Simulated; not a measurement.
**SiGeW3: what a guessed cell relaxes into**

Aim: relax a trial structure of SiGeW3 and see where it ends.

Method: DFT PBE, scalar-relativistic, plane waves, PAW.

## 1. The structure to begin with

Symmetry: P4/mmm, No. 123, tetragonal system. The conventional cell has a = 3.812 Å, b = 3.812 Å, c = 7.116 Å, α = 90.00°, β = 90.00°, γ = 90.00°. Si (site symmetry 4/mmm) is surrounded by 4 W at 1.91 Å. Ge (site symmetry 4/mmm) is surrounded by 4 W at 2.70 Å. Around W (site symmetry mmm) lie 2 Si at 1.91 Å. W (site symmetry 4/mmm) is surrounded by 4 Ge at 2.70 Å.

Coordinates:

```
CELL_PARAMETERS angstrom
3.81227 0.00000 0.00000
0.00000 3.81227 0.00000
0.00000 0.00000 7.11624
ATOMIC_POSITIONS crystal
Si 0.50000 0.50000 0.00000
Ge 0.50000 0.50000 0.50000
W 0.50000 0.00000 0.00000
W 0.00000 0.50000 0.00000
W 0.00000 0.00000 0.50000
```

A structure generator made this guess: random cell by space group and Wyckoff sites (P4/mmm, No. 123). Its size is a rough estimate.

## 2. A first look at the guess

input.yaml

```yaml
crystal:
  lattice:
    - [3.81226681, 0.0, 0.0]
    - [0.0, 3.81226681, 0.0]
    - [0.0, 0.0, 7.11623706]
  atoms:
    - { symbol: Si, position: [0.5, 0.5, 0.0] }
    - { symbol: Ge, position: [0.5, 0.5, 0.5] }
    - { symbol: W, position: [0.5, 0.0, 0.0] }
    - { symbol: W, position: [0.0, 0.5, 0.0] }
    - { symbol: W, position: [0.0, 0.0, 0.5] }
basis:
  ecutwfc: 420
kpoints:
  mp_grid: { grid: [4, 4, 4] }
hamiltonian:
  xc: pbe
scf:
  occupations: { method: gaussian, width: 0.1 }
  lower_state_search: "off"
output:
  forces: true
  stress: true
  eigenvalues: true
```

Launch:

```bash
dft run input.yaml --threads 1 --pin off --max-ram 2560MiB --backend cpu --events-out ev --progress --plain --runs-dir out
```

Standard output, shortened:

```text
[...]
SCF converged after 9 iterations
Free energy (F): -36064.421482 eV
[...]
E sigma→0 (E₀):  -36064.397368 eV
Entropy (-TS):   -0.048228 eV (-9.646 meV/atom)
Fermi energy:    12.697893 eV
[...]
--- Forces (eV/Å), atoms counted from 1 ---
  atom   1  Si    -0.00000000     0.00000000     0.00000000
  atom   2  Ge     0.00000000    -0.00000000     0.00000000
  atom   3  W      0.00000000     0.00000000     0.00000000
  atom   4  W      0.00000000     0.00000000     0.00000000
  atom   5  W     -0.00000000     0.00000000     0.00000000
[...]
--- Stress (GPa, compression-positive) ---
       72.575328       0.000000       0.000000
        0.000000      72.575328       0.000000
        0.000000       0.000000     -19.345500
  P = ⅓ Tr σ = 41.9351 GPa (419.351 kbar)
--- Band table (eV; the first three rows and the last of 18) ---
[...]
```

Wall time 3.4 s (1 thread of Arm Neoverse V2, shared host); peak memory 0.37 GiB.

From the probe: pressure 41.9 GPa, largest force 0.00 eV/Å, gap on this mesh none (metal). A guess like this is first relaxed loosely on the coarse mesh.

## 3. Rough relaxation on the coarse mesh

Changes to input.yaml since step 2:

```diff
@@ -24 +24,6 @@
   eigenvalues: true
+relax:
+  adjacent_minimum: "off"
+  f_tol: 0.04
+  max_steps: 70
+  cell: { stress_tol: 0.4 }
```

Launch:

```bash
dft run input.yaml --threads 1 --pin off --max-ram 2560MiB --backend cpu --events-out ev --progress --plain --runs-dir out
```

Standard output:

```text
Warning: RAYON_NUM_THREADS=1 ignored (pool sized by the plan → 1); use --threads N
Engine: dft, aarch64-unknown-linux-gnu
Pseudopotentials: kind: paw
Pseudopotential: Si, paw, valence charge 4, recommended cutoff 420 eV (normal), Si.paw
Pseudopotential: Ge, paw, valence charge 14, recommended cutoff 420 eV (normal), Ge.paw
Pseudopotential: W, paw, valence charge 14, recommended cutoff 420 eV (normal), W.paw
Functional definition: PBE
  parameter kappa = 0.804
  parameter beta = 0.06672455060314922
  exchange = pbe_x(kappa = kappa, mu = beta*pi^2/3)
  correlation = pbe_c(beta = beta)
Crystal: 5 atoms, lattice volume = 103.423 Å³
Basis set: ecut = 420 eV, 2031 PW (Γ), exchange–correlation on 54×54×96 points (8 copies of the dense FFT grid, shifted against one another)
Bands: 36, of which v1, the nominal top of the filled ones, is band 30 counted from 1 (29 counted from 0)
Symmetry: 16 space group operations
Space group: P4/mmm (ITA 123), of the structure as read, at distance tolerance 4.7e-5 Å
k-points: 18 of 64
Non-local potential: Si, projectors of the file, l = 0: 2, l = 1: 2, l = 2: 2
Non-local potential: Ge, projectors of the file, l = 0: 2, l = 1: 2, l = 2: 3, l = 3: 1
Non-local potential: W, projectors of the file, l = 0: 3, l = 1: 2, l = 2: 2, l = 3: 1
PAW form: soft (Blöchl's): semilocal exchange-correlation on the pseudo side does not see the compensation charge
PAW one-centre angular grid: Si, 110 points (default); XC on 64 Gauss nodes
PAW one-centre angular grid: Ge, 590 points (default); XC on 64 Gauss nodes
PAW one-centre angular grid: W, 590 points (default); XC on 64 Gauss nodes
Initial density: superposition of atomic densities (neutral atoms: chi_scale 0, normalization atom), corrected by the library's trained network
Initial wavefunctions: pseudopotential atomic-orbital guess
Functional: x = pbe(κ = 0.804, μ = 0.2195149727645171), c = pbe(β = 0.06672455060314922)
SCF iter   1: F=—  HF=-36064.567761 eV  |F-HF|=—  |Δ(HF+E_count)|=         —  Δρ=2.39e-2  dr2=2.98e0  ethr=1.77e-3  ⟨swp⟩=5.7  Hψ=2833  notcnv=0
preconditioner: auto → Kerker (q_TF=auto, 2.492 Å⁻¹)  [metal: Δε(μ)=0.062 eV  Ē_g=4.662 eV  σ=0.100 eV  W_gap=0.33  n_scr=28 (ndim 8)  ℏωp=18.6 eV  f_vac=0.000  D(μ)=6.64/eV (n_scr^D=58)]
SCF iter   2: F=—  HF=-36064.463574 eV  |F-HF|=—  |Δ(HF+E_count)|=   1.04e-1  Δρ=1.23e-2  dr2=8.65e-1  ethr=1.77e-3  ⟨swp⟩=1.1  Hψ=794  notcnv=0
SCF iter   3: F=—  HF=-36064.423030 eV  |F-HF|=—  |Δ(HF+E_count)|=   4.05e-2  Δρ=3.85e-3  dr2=2.52e-2  ethr=1.44e-3  ⟨swp⟩=1.1  Hψ=637  notcnv=0  defer=3
SCF iter   4: F=—  HF=-36064.421627 eV  |F-HF|=—  |Δ(HF+E_count)|=   1.40e-3  Δρ=8.95e-4  dr2=1.36e-3  ethr=4.20e-5  ⟨swp⟩=1.2  Hψ=782  notcnv=0  defer=4
SCF iter   5: F=—  HF=-36064.421667 eV  |F-HF|=—  |Δ(HF+E_count)|=   4.07e-5  Δρ=3.09e-4  dr2=1.71e-4  ethr=2.26e-6  ⟨swp⟩=2.1  Hψ=749  notcnv=0  defer=4
SCF iter   6: F=—  HF=-36064.421673 eV  |F-HF|=—  |Δ(HF+E_count)|=   5.52e-6  Δρ=1.08e-4  dr2=1.55e-5  ethr=2.85e-7  ⟨swp⟩=2.0  Hψ=789  notcnv=0  defer=4
SCF iter   7: F=—  HF=-36064.421484 eV  |F-HF|=—  |Δ(HF+E_count)|=   1.89e-4  Δρ=5.44e-5  dr2=8.72e-6  ethr=2.58e-8  ⟨swp⟩=2.0  Hψ=934  notcnv=0  defer=3
SCF iter   8: F=—  HF=-36064.421482 eV  |F-HF|=—  |Δ(HF+E_count)|=   1.76e-6  Δρ=1.83e-5  dr2=1.39e-6  ethr=1.45e-8  ⟨swp⟩=2.0  Hψ=787  notcnv=0  defer=3
SCF iter   9: F=-36064.421482 eV  HF=-36064.421482 eV  |F-HF|=2.77e-8  |Δ(HF+E_count)|=   4.86e-8  Δρ=3.91e-6  dr2=3.98e-8  ethr=1.67e-10  ⟨swp⟩=6.2  Hψ=2438  notcnv=0
SCF 1 converged in 9 iterations: F = -36064.421482 eV  dr2 = 3.98e-8
relax step   1: F+E_penalty+E_count = -36064.42148179 eV  Δ(F+E_penalty+E_count) = +0.000e0 eV  max|allowed force component| = 1.735e-29 eV/Å  Δτ_max = 0.0000 Å  P = +41.935 GPa  Ω = 103.423 Å³  (9 SCF iters, dr2 threshold 1.00e-7 eV, accepted)
Crystal: 5 atoms, lattice volume = 111.670 Å³
Basis set: ecut = 420 eV, 2183 PW (Γ), exchange–correlation on 54×54×96 points (8 copies of the dense FFT grid, shifted against one another)
Initial density: handed on by an earlier stage of this run
Initial wavefunctions: those handed on with the density
SCF iter   1: F=—  HF=-36068.345418 eV  |F-HF|=—  |Δ(HF+E_count)|=         —  Δρ=2.28e-2  dr2=2.56e0  ethr=3.10e-3  ⟨swp⟩=7.3  Hψ=2731  notcnv=0
preconditioner: auto → Kerker (q_TF=auto, 2.460 Å⁻¹)  [metal: Δε(μ)=0.043 eV  Ē_g=4.249 eV  σ=0.100 eV  W_gap=0.23  n_scr=36 (ndim 8)  ℏωp=17.9 eV  f_vac=0.000  D(μ)=4.81/eV (n_scr^D=38)]
SCF iter   2: F=—  HF=-36068.219836 eV  |F-HF|=—  |Δ(HF+E_count)|=   1.26e-1  Δρ=1.04e-2  dr2=4.54e-1  ethr=3.10e-3  ⟨swp⟩=1.0  Hψ=792  notcnv=0
SCF iter   3: F=—  HF=-36068.183640 eV  |F-HF|=—  |Δ(HF+E_count)|=   3.62e-2  Δρ=2.65e-3  dr2=1.90e-2  ethr=7.56e-4  ⟨swp⟩=1.4  Hψ=654  notcnv=0  defer=2
SCF iter   4: F=—  HF=-36068.182285 eV  |F-HF|=—  |Δ(HF+E_count)|=   1.35e-3  Δρ=1.19e-3  dr2=3.68e-3  ethr=3.16e-5  ⟨swp⟩=1.7  Hψ=677  notcnv=0  defer=2
SCF iter   5: F=—  HF=-36068.181962 eV  |F-HF|=—  |Δ(HF+E_count)|=   3.23e-4  Δρ=3.10e-4  dr2=1.33e-4  ethr=6.13e-6  ⟨swp⟩=2.3  Hψ=829  notcnv=0  defer=2
SCF iter   6: F=—  HF=-36068.181815 eV  |F-HF|=—  |Δ(HF+E_count)|=   1.47e-4  Δρ=1.77e-4  dr2=2.46e-5  ethr=2.22e-7  ⟨swp⟩=2.0  Hψ=962  notcnv=0  defer=9
SCF iter   7: F=—  HF=-36068.181777 eV  |F-HF|=—  |Δ(HF+E_count)|=   3.80e-5  Δρ=3.93e-5  dr2=1.54e-6  ethr=4.09e-8  ⟨swp⟩=2.0  Hψ=939  notcnv=0  defer=10
SCF iter   8: F=-36068.181778 eV  HF=-36068.181778 eV  |F-HF|=1.46e-8  |Δ(HF+E_count)|=   5.68e-7  Δρ=8.84e-6  dr2=8.99e-8  ethr=8.33e-10  ⟨swp⟩=8.3  Hψ=2624  notcnv=0
the search or the solves at the SCF's close seem to have found levels that the self-consistency loop had missed (the run counts 1). By its estimate they hold under 1e-12 electrons; where the run keeps them, the occupations were computed again with them
SCF 2 converged in 8 iterations: F = -36068.181778 eV  dr2 = 8.99e-8
relax step   2: F+E_penalty+E_count = -36068.18177794 eV  Δ(F+E_penalty+E_count) = -3.760e0 eV  max|allowed force component| = 1.801e-29 eV/Å  Δτ_max = 0.0000 Å  P = +19.085 GPa  Ω = 111.670 Å³  energy of the carried Pulay correction = -1.992e-3 eV  (8 SCF iters, dr2 threshold 5.00e-7 eV, accepted)
Crystal: 5 atoms, lattice volume = 113.491 Å³
iter 1 solved again at ethr=2.74e-4 eV; its pass at ethr=3.10e-3 eV (dr2=1.64e-1 eV) is discarded
SCF iter   1: F=—  HF=-36070.512785 eV  |F-HF|=—  |Δ(HF+E_count)|=         —  Δρ=7.89e-3  dr2=1.63e-1  ethr=2.74e-4  ⟨swp⟩=1.0  Hψ=3517  notcnv=0
preconditioner: auto → Kerker (q_TF=auto, 2.453 Å⁻¹)  [metal: Δε(μ)=0.065 eV  Ē_g=4.129 eV  σ=0.100 eV  W_gap=0.35  n_scr=36 (ndim 8)  ℏωp=17.8 eV  f_vac=0.000  D(μ)=4.41/eV (n_scr^D=36)]
SCF iter   2: F=—  HF=-36070.494534 eV  |F-HF|=—  |Δ(HF+E_count)|=   1.83e-2  Δρ=4.42e-3  dr2=5.46e-2  ethr=2.72e-4  ⟨swp⟩=1.0  Hψ=648  notcnv=0
SCF iter   3: F=—  HF=-36070.483740 eV  |F-HF|=—  |Δ(HF+E_count)|=   1.08e-2  Δρ=9.74e-4  dr2=1.82e-3  ethr=9.10e-5  ⟨swp⟩=2.1  Hψ=793  notcnv=0
SCF iter   4: F=—  HF=-36070.483518 eV  |F-HF|=—  |Δ(HF+E_count)|=   2.22e-4  Δρ=3.71e-4  dr2=1.07e-4  ethr=3.04e-6  ⟨swp⟩=2.0  Hψ=963  notcnv=0
SCF iter   5: F=—  HF=-36070.483298 eV  |F-HF|=—  |Δ(HF+E_count)|=   2.20e-4  Δρ=1.45e-4  dr2=2.01e-5  ethr=1.79e-7  ⟨swp⟩=2.0  Hψ=936  notcnv=0
SCF iter   6: F=—  HF=-36070.483303 eV  |F-HF|=—  |Δ(HF+E_count)|=   4.30e-6  Δρ=3.56e-5  dr2=1.66e-6  ethr=3.35e-8  ⟨swp⟩=2.2  Hψ=822  notcnv=0
SCF iter   7: F=-36070.483303 eV  HF=-36070.483303 eV  |F-HF|=2.60e-8  |Δ(HF+E_count)|=   1.70e-7  Δρ=8.23e-6  dr2=1.09e-7  ethr=8.33e-10  ⟨swp⟩=6.2  Hψ=2423  notcnv=0
SCF 3 converged in 7 iterations: F = -36070.483303 eV  dr2 = 1.09e-7
relax step   3: F+E_penalty+E_count = -36070.48330269 eV  Δ(F+E_penalty+E_count) = -2.302e0 eV  max|allowed force component| = 2.146e-29 eV/Å  Δτ_max = 0.0000 Å  P = +7.349 GPa  Ω = 113.491 Å³  energy of the carried Pulay correction = -2.367e-3 eV  (7 SCF iters, dr2 threshold 5.00e-7 eV, accepted)
[... from here on, the SCF cycles and remarks between the steps are left out ...]
relax step   4: F+E_penalty+E_count = -36071.97180489 eV  Δ(F+E_penalty+E_count) = -1.489e0 eV  max|allowed force component| = 1.315e-29 eV/Å  Δτ_max = 0.0000 Å  P = +1.346 GPa  Ω = 112.009 Å³  energy of the carried Pulay correction = -1.976e-3 eV  (7 SCF iters, dr2 threshold 5.00e-7 eV, accepted)
relax step   5: F+E_penalty+E_count = -36073.19839872 eV  Δ(F+E_penalty+E_count) = -1.227e0 eV  max|allowed force component| = 1.436e-29 eV/Å  Δτ_max = 0.0000 Å  P = -1.931 GPa  Ω = 108.678 Å³  energy of the carried Pulay correction = -1.140e-3 eV  (7 SCF iters, dr2 threshold 5.00e-7 eV, accepted)
relax step   6: F+E_penalty+E_count = -36074.29961083 eV  Δ(F+E_penalty+E_count) = -1.101e0 eV  max|allowed force component| = 4.615e-30 eV/Å  Δτ_max = 0.0000 Å  P = -3.074 GPa  Ω = 104.204 Å³  energy of the carried Pulay correction = +6.845e-6 eV  (7 SCF iters, dr2 threshold 5.00e-7 eV, accepted)
relax step   7: F+E_penalty+E_count = -36075.27536906 eV  Δ(F+E_penalty+E_count) = -9.758e-1 eV  max|allowed force component| = 1.168e-29 eV/Å  Δτ_max = 0.0000 Å  P = -2.575 GPa  Ω = 99.308 Å³  energy of the carried Pulay correction = +1.311e-3 eV  (7 SCF iters, dr2 threshold 5.00e-7 eV, accepted)
relax step   8: F+E_penalty+E_count = -36076.09313062 eV  Δ(F+E_penalty+E_count) = -8.178e-1 eV  max|allowed force component| = 7.983e-29 eV/Å  Δτ_max = 0.0000 Å  P = -0.987 GPa  Ω = 94.531 Å³  energy of the carried Pulay correction = +2.648e-3 eV  (7 SCF iters, dr2 threshold 5.00e-7 eV, accepted)
relax step   9: F+E_penalty+E_count = -36076.47479832 eV  Δ(F+E_penalty+E_count) = -3.817e-1 eV  max|allowed force component| = 5.187e-30 eV/Å  Δτ_max = 0.0000 Å  P = +0.393 GPa  Ω = 90.978 Å³  energy of the carried Pulay correction = +3.698e-3 eV  (7 SCF iters, dr2 threshold 5.00e-7 eV, accepted)
relax step  10: F+E_penalty+E_count = -36076.48092755 eV  Δ(F+E_penalty+E_count) = -6.129e-3 eV  max|allowed force component| = 9.151e-30 eV/Å  Δτ_max = 0.0000 Å  P = -0.079 GPa  Ω = 91.014 Å³  energy of the carried Pulay correction = +3.692e-3 eV  (6 SCF iters, dr2 threshold 5.00e-7 eV, accepted)
relax step  11: F+E_penalty+E_count = -36076.48202520 eV  Δ(F+E_penalty+E_count) = -1.098e-3 eV  max|allowed force component| = 1.530e-29 eV/Å  Δτ_max = 0.0000 Å  P = +0.324 GPa  Ω = 90.533 Å³  energy of the carried Pulay correction = +3.836e-3 eV  (6 SCF iters, dr2 threshold 5.00e-7 eV, accepted)
relax step  12: F+E_penalty+E_count = -36076.48247376 eV  Δ(F+E_penalty+E_count) = -4.486e-4 eV  max|allowed force component| = 3.629e-30 eV/Å  Δτ_max = 0.0000 Å  P = -0.115 GPa  Ω = 90.869 Å³  energy of the carried Pulay correction = +3.737e-3 eV  (6 SCF iters, dr2 threshold 5.00e-7 eV, accepted)
relax step  13: F+E_penalty+E_count = -36076.54782937 eV  Δ(F+E_penalty+E_count) = -6.536e-2 eV  max|allowed force component| = 3.155e-30 eV/Å  Δτ_max = 0.0000 Å  P = +1.015 GPa  Ω = 90.869 Å³  stress off target by 1.61e0 GPa  SCF on the basis re-selected at this cell (its energy is not comparable with the rows above)  (7 SCF iters)
relax step  14: F+E_penalty+E_count = -36076.55216818 eV  Δ(F+E_penalty+E_count) = -4.339e-3 eV  max|allowed force component| = 1.270e-29 eV/Å  Δτ_max = 0.0000 Å  P = -0.207 GPa  Ω = 91.439 Å³  energy of the carried Pulay correction = -1.593e-4 eV  (6 SCF iters, dr2 threshold 5.00e-7 eV, accepted)
iter 1 solved again at ethr=9.09e-7 eV; its pass at ethr=3.10e-3 eV (dr2=5.46e-4 eV) is discarded
SCF iter   1: F=—  HF=-36076.552224 eV  |F-HF|=—  |Δ(HF+E_count)|=         —  Δρ=2.28e-4  dr2=1.06e-6  ethr=9.09e-7  ⟨swp⟩=2.6  Hψ=3988  notcnv=0
eigensolver tolerance schedule: the retry pair's looser diagonalisation over-reported the residual by 513.87 of it (diagonalisation noise at 0.18 of the residual, at the tolerance the schedule requests for it); recorded, not acted on — ethr = c·dr2/N_el stays at c = 1.0e-1
preconditioner: auto → Kerker (q_TF=auto, 2.543 Å⁻¹)  [metal: Δε(μ)=0.034 eV  Ē_g=4.739 eV  σ=0.100 eV  W_gap=0.18  n_scr=26 (ndim 8)  ℏωp=19.8 eV  f_vac=0.000  D(μ)=6.33/eV (n_scr^D=80)]
SCF iter   2: F=—  HF=-36076.552328 eV  |F-HF|=—  |Δ(HF+E_count)|=   1.03e-4  Δρ=1.16e-4  dr2=2.79e-7  ethr=1.77e-9  ⟨swp⟩=2.4  Hψ=909  notcnv=0
SCF iter   3: F=—  HF=-36076.552366 eV  |F-HF|=—  |Δ(HF+E_count)|=   3.86e-5  Δρ=2.73e-6  dr2=5.35e-9  ethr=4.64e-10  ⟨swp⟩=1.0  Hψ=648  notcnv=0
iter 4 did not close the SCF: its close was put off for the readings that it lacked (scf_convergence_deferred on its scf_iter line)
SCF iter   4: F=-36076.552366 eV  HF=-36076.552366 eV  |F-HF|=3.86e-10  |Δ(HF+E_count)|=   9.20e-9  Δρ=1.03e-6  dr2=1.20e-9  ethr=8.92e-12  ⟨swp⟩=2.0  Hψ=957  notcnv=0
iter 5 did not close the SCF: its close was put off for the readings that it lacked (scf_convergence_deferred on its scf_iter line)
SCF iter   5: F=-36076.552366 eV  HF=-36076.552366 eV  |F-HF|=3.35e-10  |Δ(HF+E_count)|=  2.62e-10  Δρ=4.41e-7  dr2=2.27e-10  ethr=2.01e-12  ⟨swp⟩=2.0  Hψ=916  notcnv=0
SCF iter   6: F=-36076.552366 eV  HF=-36076.552366 eV  |F-HF|=7.28e-12  |Δ(HF+E_count)|=  1.24e-10  Δρ=1.60e-7  dr2=2.29e-11  ethr=1.00e-12  ⟨swp⟩=2.1  Hψ=1828  notcnv=0
SCF 15 converged in 6 iterations: F = -36076.552366 eV  dr2 = 2.29e-11
relax step  15: F+E_penalty+E_count = -36076.55236646 eV  Δ(F+E_penalty+E_count) = -1.983e-4 eV  max|allowed force component| = 1.404e-29 eV/Å  Δτ_max = 0.0000 Å  P = -0.207 GPa  Ω = 91.439 Å³  stress off target by 3.90e-1 GPa  SCF on the basis re-selected at this cell (its energy is not comparable with the rows above)  (6 SCF iters)
basis re-selected at this cell: Δ(F+E_penalty+E_count) = -1.983e-4 eV, ΔP = -0.000 GPa vs the last step (what re-selecting the basis moved, of the pressure what is left beyond the Pulay correction that the steps carried, after the strain that the cell walked since its last selection, with what the two solves' SCF thresholds leave and, on support functions, any second-order correction that the steps lacked; it is no measure of the basis error at this ecutwfc). This SCF's stress stands 3.90e-1 GPa from its target on what of the cell is left free (relax.cell.stress_tol is 4.00e-1 GPa) and its largest allowed force component is 1.40e-29 eV/Å (relax.f_tol is 4.00e-2 eV/Å): within both
SCF converged after 6 iterations
Free energy (F): -36076.552366 eV
Harris-Foulkes:  -36076.552366 eV  (|F-HF|=7.28e-12)
Internal energy: -36076.520727 eV  (E = F + TS)
E sigma→0 (E₀):  -36076.536547 eV
Entropy (-TS):   -0.031639 eV (-6.328 meV/atom)
Fermi energy:    15.200229 eV
--- Per-component energies (eV) ---
  E_band       = -570.988779
  E_kinetic    = 1495.815169
  E_local      = -4723.278303  (includes V_loc(G=0)·N_el)
  E_nonlocal   = 452.569496
  E_hartree    = 1856.691127
  E_xc         = -926.908700
  E_vxc        = -821.373764  (∫ρ·V_xc dr)
  E_paw        = -28219.393514  (= ΣΔE_a)
  E_vpaw       = -688.103915  (= ΣTr[D̂ρ^β])
  E_aug_tail   = 0.000141  (compensation charges beyond the density's cutoff)
  E_ewald      = -6012.016143
  E_smearing   = -0.031639  (= −TS)
  E_closure    = 0.000000  (closes the sum)
  Σ components = -36076.552366   (vs F -36076.552366, Δ=0.00e0)
--- Forces (eV/Å), atoms counted from 1 ---
  atom   1  Si     0.00000000     0.00000000     0.00000000
  atom   2  Ge     0.00000000     0.00000000     0.00000000
  atom   3  W      0.00000000     0.00000000     0.00000000
  atom   4  W      0.00000000     0.00000000     0.00000000
  atom   5  W      0.00000000    -0.00000000     0.00000000
  max |Σ_I F_I| component: 3.59e-29 eV/Å
--- Stress (GPa, compression-positive) ---
       -0.390131       0.000000       0.000000
        0.000000      -0.390131       0.000000
        0.000000       0.000000       0.159297
  P = ⅓ Tr σ = -0.2070 GPa (-2.070 kbar)
--- Band table (eV; the first three rows and the last of 18) ---
  k-point 0: bands = ["-59.3562", "-58.8393", "-58.8246", "-23.5155", "-23.5155", "-23.4976", "-23.2409", "-23.2409", "-23.1287", "-23.1225", "-22.9060", "-22.9060", "-9.8917", "-9.7809", "-9.7809", "-9.7265", "-9.7257", "2.5527", "8.6857", "10.0670", "10.1912", "11.6988", "12.1114", "12.2631", "12.2631", "12.2909", "12.2909", "14.3819", "14.8661", "14.8661", "15.0966", "15.4178", "17.0130", "17.5189", "18.2889", "18.4305"]
  k-point 1: bands = ["-59.3561", "-58.8394", "-58.8246", "-23.5070", "-23.5070", "-23.4790", "-23.2443", "-23.2443", "-23.1455", "-23.1303", "-22.9116", "-22.9116", "-9.8864", "-9.7803", "-9.7803", "-9.7264", "-9.7253", "2.9993", "6.6438", "10.5613", "11.7218", "11.7218", "11.8444", "12.2143", "12.6808", "12.9037", "12.9037", "14.9832", "15.0938", "15.1019", "15.1019", "15.1060", "16.3220", "16.9154", "17.0987", "17.0987"]
  k-point 2: bands = ["-59.3559", "-58.8395", "-58.8246", "-23.4981", "-23.4981", "-23.4574", "-23.2481", "-23.2481", "-23.1715", "-23.1319", "-22.9173", "-22.9173", "-9.8812", "-9.7797", "-9.7797", "-9.7264", "-9.7249", "3.9476", "4.9268", "11.4597", "11.4864", "11.4864", "12.0166", "13.2904", "13.2904", "13.6432", "13.9187", "13.9278", "14.7543", "15.0843", "15.2578", "15.4857", "15.4857", "15.7933", "15.9962", "15.9962"]
  k-point 17: bands = ["-59.3559", "-58.8314", "-58.8314", "-23.5290", "-23.5290", "-23.5043", "-23.3620", "-23.1208", "-23.1208", "-23.1024", "-23.0016", "-22.8441", "-9.8810", "-9.7817", "-9.7817", "-9.7270", "-9.7235", "4.9179", "6.4532", "9.0433", "9.0433", "11.3172", "12.1469", "12.1469", "12.7968", "12.7968", "14.2784", "14.7086", "15.0861", "15.0861", "15.2866", "15.3859", "15.4412", "15.7203", "17.5413", "17.5413"]
--- Relaxed structure (13 steps of the walk, 13 accepted, 2 SCFs on fresh bases) ---
  F+E_penalty+E_count = -36076.55236646 eV   max|allowed force component| = 1.404e-29 eV/Å   (the final SCF, on the basis selected at the relaxed cell)
  cell:  # Å, volume = 91.4387 Å³
    - [4.529015067644187, 1.251338383468109e-33, 0.0]
    - [1.251338383468109e-33, 4.529015067644187, 0.0]
    - [0.0, 0.0, 4.457821938983002]
  atoms:
    - { symbol: Si, position: [0.5, 0.5, 0.0] }
    - { symbol: Ge, position: [0.5, 0.5, 0.5] }
    - { symbol: W, position: [0.5, -1.4923909950521157e-37, 0.0] }
    - { symbol: W, position: [1.0981715968756125e-36, 0.5, 0.0] }
    - { symbol: W, position: [7.907976374917944e-36, 5.445377060458576e-37, 0.5] }
```

Run time: 51 s. Hardware: 1 thread of Arm Neoverse V2, shared host; peak memory 0.4 GiB.

Relaxation path:

```csv
step,E - E(step 1) (eV/cell),largest force component (eV/Å),pressure (GPa),volume (Å³)
1,0.0000,0.0000,41.94,103.42
2,-3.7603,0.0000,19.08,111.67
3,-6.0618,0.0000,7.35,113.49
4,-7.5503,0.0000,1.35,112.01
5,-8.7769,0.0000,-1.93,108.68
6,-9.8781,0.0000,-3.07,104.20
7,-10.8539,0.0000,-2.58,99.31
8,-11.6716,0.0000,-0.99,94.53
9,-12.0533,0.0000,0.39,90.98
10,-12.0594,0.0000,-0.08,91.01
11,-12.0605,0.0000,0.32,90.53
12,-12.0610,0.0000,-0.11,90.87
13,-12.1263,0.0000,1.02,90.87
14,-12.1307,0.0000,-0.21,91.44
15,-12.1309,0.0000,-0.21,91.44
```

Step 1 is the start. Steps 13, 15 each repeat the geometry before them on a plane-wave basis chosen anew, so the energy can jump there without any move.

|  | before | after | change |
| --- | --- | --- | --- |
| a (Å) | 3.812 | 4.529 | +18.8 % |
| b (Å) | 3.812 | 4.529 | +18.8 % |
| c (Å) | 7.116 | 4.458 | -37.4 % |
| volume (Å³/atom) | 20.68 | 18.29 | -11.6 % |
| shortest distance (Å) | 1.906 | 2.229 | +16.9 % |
| space group (0.01 Å) | P4/mmm | P4/mmm | same |

Forces and stress were held to the start's 16 operations: a distortion of lower symmetry was not tested.

[end of part 1 of 2]
